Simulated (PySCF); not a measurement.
# C₂H₇NSi₂: core binding energies at several levels of theory

How much do the core binding energies of C₂H₇NSi₂ (`N#CC[SiH2][SiH3]`) depend on the level of theory, and what does each level cost?

Programs: PySCF 2.14.0, with density-fitted response routines of our own. Each step states its level of theory. These are calculated values for one molecule in the gas phase, unless marked as measured. Atoms are numbered from 0 throughout.

## (1) The starting structure

12 atoms, charge 0, multiplicity 1; geometry from: GFN2-xTB. The atoms were then displaced at random by about 0.01 Å, so the start is not that level's minimum.

Bonds of the start (Å): N0–C1 1.13, C1–C2 1.42, C2–Si3 1.97, Si3–Si4 2.28, C2–H5 1.07, C2–H6 1.10, Si3–H7 1.47, Si3–H8 1.46, Si4–H9 1.45, Si4–H10 1.46, Si4–H11 1.48.

## (2) Relaxing the molecule at PBE0-D3(BJ)/def2-SVP

Job settings and geometry (Å):

```
{"job": {"xc": "PBE0", "basis": "def2-SVP", "d3": "d3bj", "grid": 1, "shake": 0.01, "kind": "geom"}, "charge": 0, "multiplicity": 1}
N     -1.415390     2.484430     0.072110
C     -1.500540     1.374640     0.237140
C     -1.540190    -0.035920     0.413200
Si    -0.070070    -0.856080    -0.601990
Si     1.940700     0.006970     0.026440
H     -2.496700    -0.408240     0.103970
H     -1.390130    -0.254250     1.484540
H     -0.281230    -2.288350    -0.343350
H     -0.467280    -0.644470    -1.986860
H      3.019260    -0.595170    -0.737660
H      2.005670     1.460130    -0.130690
H      2.235580    -0.271960     1.454110
```

Command:

```sh
OMP_NUM_THREADS=1 python probes_run.py task.json out
```

One launch serves the whole session: the jobs run in the order shown.

Standard output:

```text
step   0  E = -713.44696635  max force = 0.091694
step   1  E = -713.45655645  max force = 0.007512
step   2  E = -713.45691428  max force = 0.002469
step   3  E = -713.45701875  max force = 0.001089
step   4  E = -713.45704102  max force = 0.000841
step   5  E = -713.45705457  max force = 0.000416
optimisation converged
```

Run time: 49 s. Hardware: 1 thread of Arm Neoverse N1, shared host; peak memory 0.46 GiB.

Relaxation path:

```
step  energy from step 0 (eV)  largest force component (eV/Å)
   0                   0.0000                          4.7151
   1                  -0.2610                          0.3863
   2                  -0.2707                          0.1270
   3                  -0.2735                          0.0560
   4                  -0.2741                          0.0432
   5                  -0.2745                          0.0214
```

Close pairs (by a distance rule), those that changed most:

```
   bond  before (Å)  after (Å)  change (Å)
Si3–Si4       2.277      2.344      +0.067
 C2–Si3       1.966      1.918      -0.048
 Si4–H9       1.452      1.495      +0.042
 Si3–H8       1.456      1.494      +0.038
  N0–C1       1.125      1.159      +0.033
  C2–H5       1.072      1.102      +0.030
Si4–H10       1.463      1.493      +0.029
  C1–C2       1.422      1.448      +0.026
```

The next job starts from the end point, and lists it.

```
                         at the end point                value
  point group (found at 0.08 Å tolerance)                   C1
rotational constants (GHz, main isotopes)  4.290, 1.813, 1.391
                        dipole moment (D)                 3.63
```

## (3) X-ray photoelectron lines: SCAN, X2C

Job settings and geometry (Å):

```
{"job": {"kind": "xps"}, "charge": 0, "multiplicity": 1}
N     -1.462618     2.328654    -0.153241
C     -1.565867     1.182390    -0.020722
C     -1.638815    -0.257761     0.110207
Si    -0.345982    -1.141029    -0.996697
Si     1.809708    -0.382006    -0.477025
H     -2.648596    -0.608246    -0.157874
H     -1.459621    -0.540350     1.160640
H     -0.482709    -2.607395    -0.735704
H     -0.685186    -0.871840    -2.426228
H      2.810458    -1.103025    -1.320964
H      1.908236     1.086709    -0.723701
H      2.092894    -0.662832     0.964514
```

Method: delta-SCF UKS SCAN, pcX-2 on the ionised atom, pcseg-1 elsewhere, spin-free X2C.

Standard output:

```text
ground state, core basis on atom 0 (N), 144 functions
  cycle   1  E = -715.15885862  |g| = 4.41e-01
  cycle   2  E = -714.96477817  |g| = 1.01e+00
  cycle   3  E = -715.19689233  |g| = 2.18e-01
  cycle   4  E = -715.20818331  |g| = 3.81e-02
  cycle   5  E = -715.20854672  |g| = 1.18e-02
  cycle   6  E = -715.20857827  |g| = 4.51e-03
  cycle   7  E = -715.20858326  |g| = 1.07e-03
  cycle   8  E = -715.20858593  |g| = 2.60e-04
  E(ground) = -715.27537170 Eh
hole in N 1s of atom 0
  cycle   1  E = -699.62374798  |g| = 1.84e+00
  cycle   2  E = -696.57209893  |g| = 2.63e+00
  cycle   3  E = -699.97690692  |g| = 7.07e-01
  cycle   4  E = -700.18701591  |g| = 5.91e-01
  cycle   5  E = -700.30033536  |g| = 2.72e-01
  cycle   6  E = -700.32842381  |g| = 4.65e-02
  cycle   7  E = -700.32991351  |g| = 1.86e-02
  cycle   8  E = -700.33017614  |g| = 8.70e-03
  cycle   9  E = -700.33026519  |g| = 4.92e-03
  cycle  10  E = -700.33030461  |g| = 2.11e-03
  cycle  11  E = -700.33031232  |g| = 8.40e-04
  cycle  12  E = -700.33031418  |g| = 2.15e-04
  E(ion) = -700.39667193 Eh   <S^2> = 0.8064   hole on atom = 1.000   binding energy = 404.870 eV
ground state, core basis on atom 1 (C), 144 functions
  cycle   1  E = -715.19869087  |g| = 5.80e-02
  cycle   2  E = -715.19834181  |g| = 4.34e-02
  cycle   3  E = -715.19786475  |g| = 6.30e-02
  cycle   4  E = -715.19875202  |g| = 6.90e-03
  cycle   5  E = -715.19876572  |g| = 3.94e-04
  E(ground) = -715.26907094 Eh
hole in C 1s of atom 1
  cycle   1  E = -703.91280863  |g| = 1.50e+00
  cycle   2  E = -698.43680435  |g| = 2.65e+00
  cycle   3  E = -700.05174611  |g| = 1.72e+00
  cycle   4  E = -704.02866500  |g| = 9.93e-01
  cycle   5  E = -704.40162826  |g| = 2.52e-01
  cycle   6  E = -704.45230935  |g| = 1.07e-01
  cycle   7  E = -704.45783182  |g| = 4.68e-02
  cycle   8  E = -704.45910207  |g| = 1.19e-02
  cycle   9  E = -704.45923353  |g| = 6.80e-03
  cycle  10  E = -704.45932468  |g| = 4.07e-03
  cycle  11  E = -704.45937985  |g| = 2.37e-03
  cycle  12  E = -704.45939646  |g| = 1.19e-03
  cycle  13  E = -704.45939840  |g| = 4.77e-04
  E(ion) = -704.52735395 Eh   <S^2> = 0.8203   hole on atom = 1.000   binding energy = 292.297 eV
ground state, core basis on atom 2 (C), 144 functions
  cycle   1  E = -715.19491308  |g| = 6.12e-02
  cycle   2  E = -715.19405670  |g| = 6.65e-02
  cycle   3  E = -715.19427196  |g| = 5.88e-02
  cycle   4  E = -715.19504121  |g| = 1.02e-02
  cycle   5  E = -715.19506595  |g| = 6.15e-04
  cycle   6  E = -715.19506572  |g| = 1.37e-04
  E(ground) = -715.26334096 Eh
hole in C 1s of atom 2
  cycle   1  E = -703.89708722  |g| = 1.51e+00
  cycle   2  E = -702.62310285  |g| = 2.17e+00
  cycle   3  E = -704.06007815  |g| = 9.35e-01
  cycle   4  E = -704.32004422  |g| = 5.71e-01
  cycle   5  E = -704.46654952  |g| = 9.14e-02
  cycle   6  E = -704.47002189  |g| = 2.06e-02
  cycle   7  E = -704.47025675  |g| = 6.06e-03
  cycle   8  E = -704.47028775  |g| = 2.45e-03
  cycle   9  E = -704.47029760  |g| = 1.47e-03
  cycle  10  E = -704.47030169  |g| = 7.17e-04
  cycle  11  E = -704.47030349  |g| = 3.62e-04
  E(ion) = -704.53689845 Eh   <S^2> = 0.7690   hole on atom = 1.000   binding energy = 291.881 eV
ground state, core basis on atom 3 (Si), 155 functions
  cycle   1  E = -715.28677683  |g| = 2.86e-01
  cycle   2  E = -715.28682725  |g| = 3.29e-02
  cycle   3  E = -715.28675261  |g| = 2.92e-02
  cycle   4  E = -715.28684551  |g| = 1.89e-02
  cycle   5  E = -715.28692676  |g| = 4.06e-03
  cycle   6  E = -715.28693098  |g| = 2.62e-04
  E(ground) = -715.31356445 Eh
hole in Si 1s of atom 3
  cycle   1  E = -646.34027076  |g| = 4.35e+00
  cycle   2  E = -646.26052995  |g| = 2.21e+00
  cycle   3  E = -646.69632512  |g| = 1.08e+00
  cycle   4  E = -647.12068438  |g| = 7.66e-01
  cycle   5  E = -647.35437011  |g| = 3.41e-01
  cycle   6  E = -647.41326894  |g| = 3.35e-02
  cycle   7  E = -647.41384553  |g| = 1.35e-02
  cycle   8  E = -647.41393048  |g| = 6.31e-03
  cycle   9  E = -647.41395236  |g| = 1.34e-03
  cycle  10  E = -647.41395493  |g| = 3.94e-04
  E(ion) = -647.44800065 Eh   <S^2> = 0.7525   hole on atom = 1.000   binding energy = 1846.716 eV
hole in Si 2p of atom 3
  cycle   1  E = -710.99888880  |g| = 1.23e+00
  cycle   2  E = -710.72846018  |g| = 1.19e+00
  cycle   3  E = -711.20586946  |g| = 4.90e-01
  cycle   4  E = -711.28336096  |g| = 3.34e-01
  cycle   5  E = -711.33141417  |g| = 8.14e-02
  cycle   6  E = -711.33520245  |g| = 1.16e-02
  cycle   7  E = -711.33526555  |g| = 5.83e-03
  cycle   8  E = -711.33528456  |g| = 1.49e-03
  cycle   9  E = -711.33528613  |g| = 5.03e-04
  cycle  10  E = -711.33528591  |g| = 1.94e-04
  E(ion) = -711.37307836 Eh   <S^2> = 0.7526   hole on atom = 1.002   binding energy = 107.226 eV
  2p3/2 = 107.005 eV   2p1/2 = 107.628 eV
ground state, core basis on atom 4 (Si), 155 functions
  cycle   1  E = -715.28486251  |g| = 2.86e-01
  cycle   2  E = -715.28494099  |g| = 3.31e-02
  cycle   3  E = -715.28478472  |g| = 3.56e-02
  cycle   4  E = -715.28492791  |g| = 2.68e-02
  cycle   5  E = -715.28509096  |g| = 2.73e-03
  cycle   6  E = -715.28509027  |g| = 2.38e-04
  E(ground) = -715.31176113 Eh
hole in Si 1s of atom 4
  cycle   1  E = -646.35191723  |g| = 4.35e+00
  cycle   2  E = -646.52514747  |g| = 2.08e+00
  cycle   3  E = -647.13580131  |g| = 6.57e-01
  cycle   4  E = -647.36985062  |g| = 2.99e-01
  cycle   5  E = -647.38654775  |g| = 2.61e-01
  cycle   6  E = -647.41752846  |g| = 4.70e-02
  cycle   7  E = -647.41835440  |g| = 2.17e-02
  cycle   8  E = -647.41860399  |g| = 3.86e-03
  cycle   9  E = -647.41861135  |g| = 1.36e-03
  cycle  10  E = -647.41861267  |g| = 2.53e-04
  E(ion) = -647.45282234 Eh   <S^2> = 0.7525   hole on atom = 1.000   binding energy = 1846.536 eV
hole in Si 2p of atom 4
  cycle   1  E = -711.01020040  |g| = 1.23e+00
  cycle   2  E = -710.92622658  |g| = 1.04e+00
  cycle   3  E = -711.31127769  |g| = 2.04e-01
  cycle   4  E = -711.33165660  |g| = 1.32e-01
  cycle   5  E = -711.33482583  |g| = 1.03e-01
  cycle   6  E = -711.33985892  |g| = 1.82e-02
  cycle   7  E = -711.34002786  |g| = 4.22e-03
  cycle   8  E = -711.34003799  |g| = 9.85e-04
  cycle   9  E = -711.34003733  |g| = 2.61e-04
  E(ion) = -711.37747680 Eh   <S^2> = 0.7523   hole on atom = 1.002   binding energy = 107.057 eV
  2p3/2 = 106.855 eV   2p1/2 = 107.478 eV
```

Wall time 71 s (1 thread of Arm Neoverse N1, shared host); peak memory 0.6 GiB.

The holes in one table. −ε is the ground-state orbital energy:

```
       hole  stands for                           environment  ΔSCF (eV; 2p as the shell's mean)  −ε (eV)   ⟨S²⟩
  N1s on N0          N0                      nitrile nitrogen                             404.87    385.9  0.806
  C1s on C1          C1                        nitrile carbon                             292.30    274.7  0.820
  C1s on C2          C2  sp3 CH2 bonded to Si, α to a nitrile                             291.88    275.1  0.769
Si1s on Si3         Si3          silicon bonded to C, Si, 2 H                            1846.72   1793.9  0.753
Si2p on Si3         Si3          silicon bonded to C, Si, 2 H                             107.21     96.8  0.753
Si1s on Si4         Si4             silicon bonded to Si, 3 H                            1846.54   1793.6  0.753
Si2p on Si4         Si4             silicon bonded to Si, 3 H                             107.06     96.4  0.752
```

With the spin-orbit splitting: Si3 2p3/2 107.00, 2p1/2 107.63 eV; Si4 2p3/2 106.85, 2p1/2 107.48 eV. The table gives each 2p level as the mean over the whole 2p shell (two parts 2p3/2, one part 2p1/2), which differs a little from the single hole in the log.

## (4) Core holes by ΔSCF: B3LYP, X2C

Settings changed since step 3:

```diff
@@ -1,2 +1,2 @@
-{"job": {"kind": "xps"}, "charge": 0, "multiplicity": 1}
+{"job": {"kind": "xps", "xc": "B3LYP"}, "charge": 0, "multiplicity": 1}
 N     -1.462618     2.328654    -0.153241
```

With the program's defaults for keys left out, this is: delta-SCF UKS B3LYP, pcX-2 on the ionised atom, pcseg-1 elsewhere, spin-free X2C.

Standard output:

```text
ground state, core basis on atom 0 (N), 144 functions
  cycle   1  E = -715.27817761  |g| = 4.66e-01
  cycle   2  E = -715.06612751  |g| = 1.08e+00
  cycle   3  E = -715.33013004  |g| = 1.08e-01
  cycle   4  E = -715.33285618  |g| = 3.79e-02
  cycle   5  E = -715.33322758  |g| = 6.51e-03
  cycle   6  E = -715.33324106  |g| = 1.57e-03
  cycle   7  E = -715.33323889  |g| = 2.25e-04
  E(ground) = -715.33308583 Eh
hole in N 1s of atom 0
  cycle   1  E = -699.75534468  |g| = 1.85e+00
  cycle   2  E = -697.34997689  |g| = 2.52e+00
  cycle   3  E = -700.19826815  |g| = 6.11e-01
  cycle   4  E = -700.39558812  |g| = 3.55e-01
  cycle   5  E = -700.43681443  |g| = 1.96e-01
  cycle   6  E = -700.45067802  |g| = 2.37e-02
  cycle   7  E = -700.45104626  |g| = 9.96e-03
  cycle   8  E = -700.45110367  |g| = 3.90e-03
  cycle   9  E = -700.45111993  |g| = 1.59e-03
  cycle  10  E = -700.45112462  |g| = 6.46e-04
  cycle  11  E = -700.45112581  |g| = 2.22e-04
  E(ion) = -700.45099441 Eh   <S^2> = 0.7741   hole on atom = 1.000   binding energy = 404.962 eV
ground state, core basis on atom 1 (C), 144 functions
  cycle   1  E = -715.32557058  |g| = 5.42e-02
  cycle   2  E = -715.32412724  |g| = 8.96e-02
  cycle   3  E = -715.32570426  |g| = 2.51e-02
  cycle   4  E = -715.32583657  |g| = 3.87e-03
  cycle   5  E = -715.32584237  |g| = 2.81e-04
  E(ground) = -715.32573688 Eh
hole in C 1s of atom 1
  cycle   1  E = -704.04096088  |g| = 1.51e+00
  cycle   2  E = -698.90754751  |g| = 2.71e+00
  cycle   3  E = -703.95617686  |g| = 9.56e-01
  cycle   4  E = -704.30672092  |g| = 8.12e-01
  cycle   5  E = -704.56584097  |g| = 1.46e-01
  cycle   6  E = -704.57386281  |g| = 7.13e-02
  cycle   7  E = -704.57665013  |g| = 1.36e-02
  cycle   8  E = -704.57679217  |g| = 4.97e-03
  cycle   9  E = -704.57684042  |g| = 2.87e-03
  cycle  10  E = -704.57687234  |g| = 1.36e-03
  cycle  11  E = -704.57687827  |g| = 4.43e-04
  E(ion) = -704.57678969 Eh   <S^2> = 0.7808   hole on atom = 1.000   binding energy = 292.494 eV
ground state, core basis on atom 2 (C), 144 functions
  cycle   1  E = -715.32060467  |g| = 4.25e-02
  cycle   2  E = -715.32058403  |g| = 1.74e-02
  cycle   3  E = -715.32061001  |g| = 1.40e-02
  cycle   4  E = -715.32065692  |g| = 7.95e-04
  cycle   5  E = -715.32065601  |g| = 4.93e-04
  E(ground) = -715.32052912 Eh
hole in C 1s of atom 2
  cycle   1  E = -704.02880603  |g| = 1.52e+00
  cycle   2  E = -703.18868395  |g| = 1.94e+00
  cycle   3  E = -704.37286336  |g| = 7.11e-01
  cycle   4  E = -704.48558207  |g| = 4.98e-01
  cycle   5  E = -704.59266575  |g| = 5.43e-02
  cycle   6  E = -704.59395255  |g| = 1.24e-02
  cycle   7  E = -704.59403739  |g| = 2.36e-03
  cycle   8  E = -704.59404087  |g| = 7.43e-04
  cycle   9  E = -704.59404256  |g| = 3.29e-04
  E(ion) = -704.59391956 Eh   <S^2> = 0.7594   hole on atom = 1.000   binding energy = 291.886 eV
ground state, core basis on atom 3 (Si), 155 functions
  cycle   1  E = -715.38518469  |g| = 1.63e-01
  cycle   2  E = -715.38525728  |g| = 3.37e-02
  cycle   3  E = -715.38529215  |g| = 2.10e-02
  cycle   4  E = -715.38535508  |g| = 8.27e-03
  cycle   5  E = -715.38536836  |g| = 2.47e-03
  cycle   6  E = -715.38537192  |g| = 2.17e-04
  E(ground) = -715.38536439 Eh
hole in Si 1s of atom 3
  cycle   1  E = -646.47842807  |g| = 4.39e+00
  cycle   2  E = -646.70074977  |g| = 2.07e+00
  cycle   3  E = -647.23625281  |g| = 7.80e-01
  cycle   4  E = -647.41435734  |g| = 5.76e-01
  cycle   5  E = -647.54821265  |g| = 2.16e-01
  cycle   6  E = -647.57105900  |g| = 1.64e-02
  cycle   7  E = -647.57116301  |g| = 9.56e-03
  cycle   8  E = -647.57121400  |g| = 1.33e-03
  cycle   9  E = -647.57121376  |g| = 3.56e-04
  E(ion) = -647.57123937 Eh   <S^2> = 0.7519   hole on atom = 1.000   binding energy = 1845.316 eV
hole in Si 2p of atom 3
  cycle   1  E = -711.10632177  |g| = 1.23e+00
  cycle   2  E = -711.03293424  |g| = 1.06e+00
  cycle   3  E = -711.39596351  |g| = 3.18e-01
  cycle   4  E = -711.42302872  |g| = 2.35e-01
  cycle   5  E = -711.44606280  |g| = 4.93e-02
  cycle   6  E = -711.44740933  |g| = 7.39e-03
  cycle   7  E = -711.44744045  |g| = 1.56e-03
  cycle   8  E = -711.44744194  |g| = 6.16e-04
  cycle   9  E = -711.44744256  |g| = 1.72e-04
  E(ion) = -711.44747327 Eh   <S^2> = 0.7526   hole on atom = 1.002   binding energy = 107.155 eV
  2p3/2 = 106.934 eV   2p1/2 = 107.553 eV
ground state, core basis on atom 4 (Si), 155 functions
  cycle   1  E = -715.38364151  |g| = 1.63e-01
  cycle   2  E = -715.38373085  |g| = 3.08e-02
  cycle   3  E = -715.38375104  |g| = 1.99e-02
  cycle   4  E = -715.38378694  |g| = 1.35e-02
  cycle   5  E = -715.38382442  |g| = 1.38e-03
  cycle   6  E = -715.38382432  |g| = 1.75e-04
  E(ground) = -715.38383421 Eh
hole in Si 1s of atom 4
  cycle   1  E = -646.48967244  |g| = 4.39e+00
  cycle   2  E = -646.88329254  |g| = 1.97e+00
  cycle   3  E = -647.43643810  |g| = 5.07e-01
  cycle   4  E = -647.55458347  |g| = 1.91e-01
  cycle   5  E = -647.57013222  |g| = 1.15e-01
  cycle   6  E = -647.57558335  |g| = 2.36e-02
  cycle   7  E = -647.57582001  |g| = 7.78e-03
  cycle   8  E = -647.57585051  |g| = 7.96e-04
  cycle   9  E = -647.57585235  |g| = 2.08e-04
  E(ion) = -647.57588644 Eh   <S^2> = 0.7519   hole on atom = 1.000   binding energy = 1845.148 eV
hole in Si 2p of atom 4
  cycle   1  E = -711.11699583  |g| = 1.22e+00
  cycle   2  E = -711.15193524  |g| = 9.54e-01
  cycle   3  E = -711.44198495  |g| = 1.25e-01
  cycle   4  E = -711.44896242  |g| = 8.54e-02
  cycle   5  E = -711.45103360  |g| = 5.41e-02
  cycle   6  E = -711.45234609  |g| = 9.58e-03
  cycle   7  E = -711.45239292  |g| = 1.03e-03
  cycle   8  E = -711.45239281  |g| = 4.25e-04
  E(ion) = -711.45241471 Eh   <S^2> = 0.7527   hole on atom = 1.002   binding energy = 106.979 eV
  2p3/2 = 106.766 eV   2p1/2 = 107.384 eV
```

It took 89 s on 1 thread of Arm Neoverse N1, shared host; peak memory 0.62 GiB.

The holes in one table. −ε is the ground-state orbital energy:

```
       hole  stands for                           environment  ΔSCF (eV; 2p as the shell's mean)  −ε (eV)   ⟨S²⟩
  N1s on N0          N0                      nitrile nitrogen                             404.96    389.7  0.774
  C1s on C1          C1                        nitrile carbon                             292.49    278.2  0.781
  C1s on C2          C2  sp3 CH2 bonded to Si, α to a nitrile                             291.89    278.4  0.759
Si1s on Si3         Si3          silicon bonded to C, Si, 2 H                            1845.32   1803.4  0.752
Si2p on Si3         Si3          silicon bonded to C, Si, 2 H                             107.14     99.3  0.753
Si1s on Si4         Si4             silicon bonded to Si, 3 H                            1845.15   1803.1  0.752
Si2p on Si4         Si4             silicon bonded to Si, 3 H                             106.97     99.0  0.753
```

With the spin-orbit splitting: Si3 2p3/2 106.93, 2p1/2 107.55 eV; Si4 2p3/2 106.77, 2p1/2 107.38 eV. The table gives each 2p level as the mean over the whole 2p shell (two parts 2p3/2, one part 2p1/2), which differs a little from the single hole in the log.

[end of part 1 of 4]
